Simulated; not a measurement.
# U-wB97X/3-21G run of HS (SMILES [SH])

What is the electronic atomisation energy of HS at U-wB97X/3-21G? 

The calculation is run with an electronic-structure code.

**1. The molecule**

HS: 2 atoms, total charge 0, spin state doublet. SMILES: `[SH]`. The shape is that of a PBE0-D4/def2-TZVP optimisation.

Bond lengths: S1–H2 1.346 Å.

**2. The energy at U-wB97X/3-21G**

Input file molecule.yaml:

```yaml
crystal:
  periodic: [false, false, false]
  atoms:
    - {symbol: S, position_ang: [0.574560, -0.187810, 0.295460]}
    - {symbol: H, position_ang: [-0.574560, 0.187810, -0.295460]}
basis:
  gaussian:
    orbitals: 3-21G.json
hamiltonian:
  xc: {name: wB97X}
magnetization:
  spin_polarized: true
  initial_magnetization: 1
accuracy: high
```

The basis set 3-21G is read from a file made from the Basis Set Exchange's data (not shown).

On the command line:

```
dft run molecule.yaml --threads 1 --pin off --max-ram 3480MiB --events-out events.jsonl --progress --plain --runs-dir runs
```

What it wrote:

```text
Warning: RAYON_NUM_THREADS=1 ignored (pool sized by the plan → 1); use --threads N
Functional definition: wB97X
  name "wB97X"
  parameter omega = 0.3/bohr
  parameter cx = 0.157706
  parameter cx1 = 0.726479
  parameter cx2 = 1.04760
  parameter cx3 = -5.70635
  parameter cx4 = 13.2794
  parameter css1 = -4.33879
  parameter css2 = 18.2308
  parameter css3 = -31.7430
  parameter css4 = 17.2901
  parameter cos1 = 2.37031
  parameter cos2 = -11.3995
  parameter cos3 = 6.58405
  parameter cos4 = -3.78132
  exchange = spin_sum(e_x_unif_sr(omega)*poly(b97_u_x, 1 - cx, cx1, cx2, cx3, cx4)) + cx*exact_x_sr(omega)
      + exact_x_lr(omega)
  correlation = spin_sum(e_c_pw_same_spin*poly(b97_u_same, 1, css1, css2, css3, css4))
      + integral(e_c_pw_opposite_spin*poly(b97_u_opposite, 1, cos1, cos2, cos3, cos4))
269 factors; integrals over basis functions are off by at most 3.6e-9 eV
103 factors; integrals over basis functions are off by at most 1.8e-9 eV
mean field evaluation 1: about -10796.0384 eV, gradient 5.4e0 eV
mean field evaluation 2: about -10796.2618 eV, gradient 1.7e0 eV
mean field evaluation 4: about -10796.2778 eV, gradient 5.7e-2 eV
mean field evaluation 8: about -10796.2714 eV, gradient 1.2e-3 eV
mean field evaluation 16: about -10796.2714 eV, gradient 3.9e-8 eV
mean field -10796.27136966 eV, -396.7556548596 hartree, gradient 3.9e-8 eV, S^2 0.751006; 0 other end points of the search recorded, 0 dependent functions left out
reference -10796.27136850 eV, -396.7556548167 hartree; 9, 8 occupied and 6, 7 virtual orbitals, 269 factors
Total energy: -10796.27136850 eV, -396.7556548167 hartree
```

Wall time 3.6 s (1 thread of Arm Neoverse V1, shared host); peak memory 0.21 GiB.

**3. The H atom at the same level**

Input file run.yaml:

```yaml
crystal:
  periodic: [false, false, false]
  atoms:
    - {symbol: H, position_ang: [0.000000, 0.000000, 0.000000]}
basis:
  gaussian:
    orbitals: 3-21G.json
total_charge: 0
magnetization:
  spin_polarized: true
  initial_magnetization: 1
hamiltonian:
  xc: {name: wB97X}
accuracy: high
```

The basis set 3-21G is read from a file made from the Basis Set Exchange's data (not shown).

Run the same way, it converges to -0.49652 Eh (log not shown).

**4. The S atom, same level**

Input file molecule.yaml:

```yaml
crystal:
  periodic: [false, false, false]
  atoms:
    - {symbol: S, position_ang: [0.000000, 0.000000, 0.000000]}
basis:
  gaussian: {orbitals: 3-21G.json}
accuracy: high
magnetization: {spin_polarized: true, initial_magnetization: 2}
hamiltonian: {xc: {name: wB97X}}
```

The basis set 3-21G is read from a file made from the Basis Set Exchange's data (not shown).

Run the same way, it converges to -396.13908 Eh (log not shown).

**5. Summary of results**

At U-wB97X/3-21G:

| quantity | value |
| --- | --- |
| molecule: total energy | -396.75565 Eh |
| molecule: ⟨S²⟩ | 0.751 |
| H atom: total energy | -0.49652 Eh |
| H atom: ⟨S²⟩ | 0.750 |
| S atom: total energy | -396.13908 Eh |
| S atom: ⟨S²⟩ | 2.001 |
| electronic atomisation energy | 3.267 eV |

**Reading.** Taking the molecule apart into free atoms costs 3.27 eV (75 kcal/mol), before zero-point energy and without spin-orbit coupling. The basis has no polarisation functions, which makes bonds too weak.
